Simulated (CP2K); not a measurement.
**AM1 run of SnSiH5O (SMILES [SiH3][O][SnH2])**

Aim: the energy change on altering one bond length of SnSiH5O at AM1, from 2 runs. 

The results are computed with CP2K 2026.2.

## 1. Starting point

The species is SnSiH5O (8 atoms), meant as a doublet with charge 0. As SMILES, `[SiH3][O][SnH2]`. Geometry: relaxed at PBE0-D4/def2-TZVP. This is one conformer, not always the lowest.

Bond lengths: Si1–O2 1.631 Å, O2–Sn3 1.969 Å, Si1–H4 1.493 Å, Si1–H5 1.487 Å, Si1–H6 1.489 Å, Sn3–H7 1.723 Å, Sn3–H8 1.730 Å. Angles: Si1–O2–Sn3 136.4°, O2–Si1–H4 111.2°, O2–Si1–H5 109.2°, O2–Si1–H6 111.0°, O2–Sn3–H7 102.3°, O2–Sn3–H8 105.0°, H4–Si1–H5 108.7°, H4–Si1–H6 107.8°, H5–Si1–H6 108.8°, H7–Sn3–H8 112.5°.

## 2. A single-point energy at AM1

Input file molecule.pdb:

```
HETATM    1 Si   MOL A   1      -0.738   1.075  -0.481  1.00  0.00          SI
HETATM    2 O    MOL A   1       0.587   0.306   0.079  1.00  0.00           O
HETATM    3 Sn   MOL A   1       0.956  -1.332   1.108  1.00  0.00          SN
HETATM    4 H    MOL A   1      -1.878   0.128  -0.659  1.00  0.00           H
HETATM    5 H    MOL A   1      -0.425   1.696  -1.795  1.00  0.00           H
HETATM    6 H    MOL A   1      -1.174   2.142   0.462  1.00  0.00           H
HETATM    7 H    MOL A   1       2.665  -1.489   0.950  1.00  0.00           H
HETATM    8 H    MOL A   1       0.097  -2.584   0.279  1.00  0.00           H
END
```

Input file mol.inp:

```
&GLOBAL
  PROJECT mol
  RUN_TYPE ENERGY
  PRINT_LEVEL MEDIUM
&END GLOBAL

&FORCE_EVAL
  METHOD QS
  &DFT
    CHARGE 0
    MULTIPLICITY 2
    UKS T
    &QS
      METHOD AM1
      EPS_DEFAULT 1.0E-10
      &SE
        &COULOMB
          CUTOFF [angstrom] 50
          RC_RANGE [angstrom] 0
        &END COULOMB
        &EXCHANGE
          CUTOFF [angstrom] 50
          RC_RANGE [angstrom] 0
        &END EXCHANGE
      &END SE
    &END QS
    &POISSON
      PERIODIC NONE
      POISSON_SOLVER ANALYTIC
    &END POISSON
    &SCF
      SCF_GUESS ATOMIC
      EPS_SCF 1.0E-07
      MAX_SCF 150
      &DIAGONALIZATION
        ALGORITHM STANDARD
      &END DIAGONALIZATION
      &MIXING
        METHOD DIRECT_P_MIXING
        ALPHA 0.4
      &END MIXING
    &END SCF
    &PRINT
      &MOMENTS
        PERIODIC F
        REFERENCE COM
        MAX_MOMENT 1
      &END MOMENTS
      &MO ON
        ENERGIES T
        OCCUPATION_NUMBERS T
        NDIGITS 6
        &EACH
          QS_SCF 0
        &END EACH
        ADD_LAST NUMERIC
      &END MO
      &HIRSHFELD OFF
      &END HIRSHFELD
    &END PRINT
  &END DFT
  &SUBSYS
    &CELL
      ABC [angstrom] 20.5 20.7 18.9
      PERIODIC NONE
    &END CELL
    &TOPOLOGY
      COORD_FILE_NAME molecule.pdb
      COORD_FILE_FORMAT PDB
      CONN_FILE_FORMAT OFF
      &CENTER_COORDINATES
      &END CENTER_COORDINATES
    &END TOPOLOGY
  &END SUBSYS
&END FORCE_EVAL
```

Run with:

```bash
$ OMP_NUM_THREADS=1 cp2k.psmp -i mol.inp -o mol.out
```

The log of the run:

```text
CP2K| version string:                                       CP2K version 2026.2
[...]
 GLOBAL| Method name                                                        CP2K
[...]
 GLOBAL| Run type                                                         ENERGY
[...]
                             - Atoms:                                          8
[...]
                             - Spherical basis functions:                     17
[...]
 Number of electrons:                                                         10
[...]
     1 P_Mix/Diag. 0.40E+00    0.0     0.43975020       -16.9414959854 -1.69E+01
[...]
    27 DIIS/Diag.  0.13E-06    0.0     0.00000007       -20.3841860274 -8.53E-14
  *** SCF run converged in    27 steps ***
  Core-core repulsion energy [eV]:                            798.53604667184243
  Core Hamiltonian energy [eV]:                              -873.68799659596482
  Two-electron integral energy [eV]:                         -959.05992134021369
  Electronic energy [eV]:                                   -1353.21795726607161
  Total energy [eV]:                                         -554.68191059422929
  Atomic reference energy [eV]:                               554.48277834426165
  Heat of formation [kcal/mol]:                                -4.59209913908260
[...]
 SE_DIPOLE| Moment [Debye]          0.20442643       1.46204548      -2.05278600
 SE_DIPOLE| Derivative [a.u.]       0.00000000       0.00000000       0.00000000
 ENERGY| Total FORCE_EVAL ( QS ) energy [hartree]            -20.384186027370472
[...]
```

Run time: 0.24 s. Hardware: 1 thread of Arm Neoverse V2, shared host.

## 3. The distorted shape

Input file molecule.pdb:

```
HETATM    1 Si   MOL A   1      -0.480   1.451  -0.232  1.00  0.00          SI
HETATM    2 O    MOL A   1       0.845   0.682   0.327  1.00  0.00           O
HETATM    3 Sn   MOL A   1       1.214  -0.957   1.357  1.00  0.00          SN
HETATM    4 H    MOL A   1      -1.620   0.503  -0.410  1.00  0.00           H
HETATM    5 H    MOL A   1      -0.167   2.072  -1.546  1.00  0.00           H
HETATM    6 H    MOL A   1      -0.916   2.518   0.711  1.00  0.00           H
HETATM    7 H    MOL A   1       2.923  -1.114   1.199  1.00  0.00           H
HETATM    8 H    MOL A   1       0.097  -2.584   0.279  1.00  0.00           H
END
```

Input file gas.inp:

```
&GLOBAL
  PROJECT gas
  RUN_TYPE ENERGY
  PRINT_LEVEL MEDIUM
&END GLOBAL

&FORCE_EVAL
  METHOD QUICKSTEP
  &DFT
    MULTIPLICITY 2
    UKS T
    ! Quickstep
    &QS
      METHOD AM1
      EPS_DEFAULT 1.0E-10
      &SE
        &COULOMB
          CUTOFF [angstrom] 50
          RC_RANGE [angstrom] 0
        &END COULOMB
        &EXCHANGE
          CUTOFF [angstrom] 50
          RC_RANGE [angstrom] 0
        &END EXCHANGE
      &END SE
    &END QS
    &POISSON
      PERIODIC NONE
      POISSON_SOLVER ANALYTIC
    &END POISSON
    &SCF
      SCF_GUESS ATOMIC
      EPS_SCF 1.0E-07
      MAX_SCF 150
      &DIAGONALIZATION
        ALGORITHM STANDARD
      &END DIAGONALIZATION
      &MIXING
        METHOD DIRECT_P_MIXING
        ALPHA 0.4
      &END MIXING
    &END SCF
    &PRINT
      &MOMENTS
        PERIODIC F
        REFERENCE COM
        MAX_MOMENT 1
      &END MOMENTS
      &MO ON
        ENERGIES T
        OCCUPATION_NUMBERS T
        NDIGITS 6
        &EACH
          QS_SCF 0
        &END EACH
        ADD_LAST NUMERIC
      &END MO
      &HIRSHFELD OFF
      &END HIRSHFELD
    &END PRINT
  &END DFT
  &SUBSYS
    ! box in angstrom
    &CELL
      ABC 20.5 21.1 18.9
      PERIODIC NONE
    &END CELL
    &TOPOLOGY
      COORD_FILE_NAME molecule.pdb
      COORD_FILE_FORMAT PDB
      CONN_FILE_FORMAT OFF
      &CENTER_COORDINATES
      &END CENTER_COORDINATES
    &END TOPOLOGY
  &END SUBSYS
&END FORCE_EVAL
```

Run with:

```bash
$ OMP_NUM_THREADS=1 cp2k.psmp gas.inp > gas.out
```

The log of the run:

```text
CP2K| version string:                                       CP2K version 2026.2
[...]
 GLOBAL| Method name                                                        CP2K
[...]
 GLOBAL| Run type                                                         ENERGY
[...]
                             - Atoms:                                          8
[...]
                             - Spherical basis functions:                     17
[...]
 Number of electrons:                                                         10
[...]
     1 P_Mix/Diag. 0.40E+00    0.0     0.44433784       -16.9777255167 -1.70E+01
[...]
    32 DIIS/Diag.  0.13E-06    0.0     0.00000009       -20.3444474814 -1.14E-13
  *** SCF run converged in    32 steps ***
  Core-core repulsion energy [eV]:                            788.06266851999771
  Core Hamiltonian energy [eV]:                              -874.84364090429381
  Two-electron integral energy [eV]:                         -933.63919476215847
  Electronic energy [eV]:                                   -1341.66323828537293
  Total energy [eV]:                                         -553.60056976537533
  Atomic reference energy [eV]:                               554.48277834426165
  Heat of formation [kcal/mol]:                                20.34421474298775
[...]
 SE_DIPOLE| Moment [Debye]          0.52280411       1.65232472      -1.73211643
 SE_DIPOLE| Derivative [a.u.]       0.00000000       0.00000000       0.00000000
 ENERGY| Total FORCE_EVAL ( QS ) energy [hartree]            -20.344447481379788
[...]
```

Wall time 0.26 s (1 thread of Arm Neoverse V2, shared host).

## 4. Outcome

At AM1:

| quantity | value |
| --- | --- |
| first shape: total energy | -20.38419 Eh |
| first shape: dipole moment | 2.53 D |
| first shape: HOMO energy (highest over α and β) | -9.22 eV |
| first shape: heat of formation | -4.6 kcal/mol |
| distorted shape: total energy | -20.34445 Eh |
| distorted shape: dipole moment | 2.45 D |
| distorted shape: HOMO energy (highest over α and β) | -9.05 eV |
| distorted shape: heat of formation | 20.3 kcal/mol |
| energy change with the Sn3–H8 bond stretched from 1.730 to 2.249 Å | 1.081 eV |

With the Sn3–H8 bond stretched from 1.730 to 2.249 Å the energy rises by 1.08 eV (104 kJ/mol). The first shape isn't relaxed at this level, so the change isn't measured from a minimum.
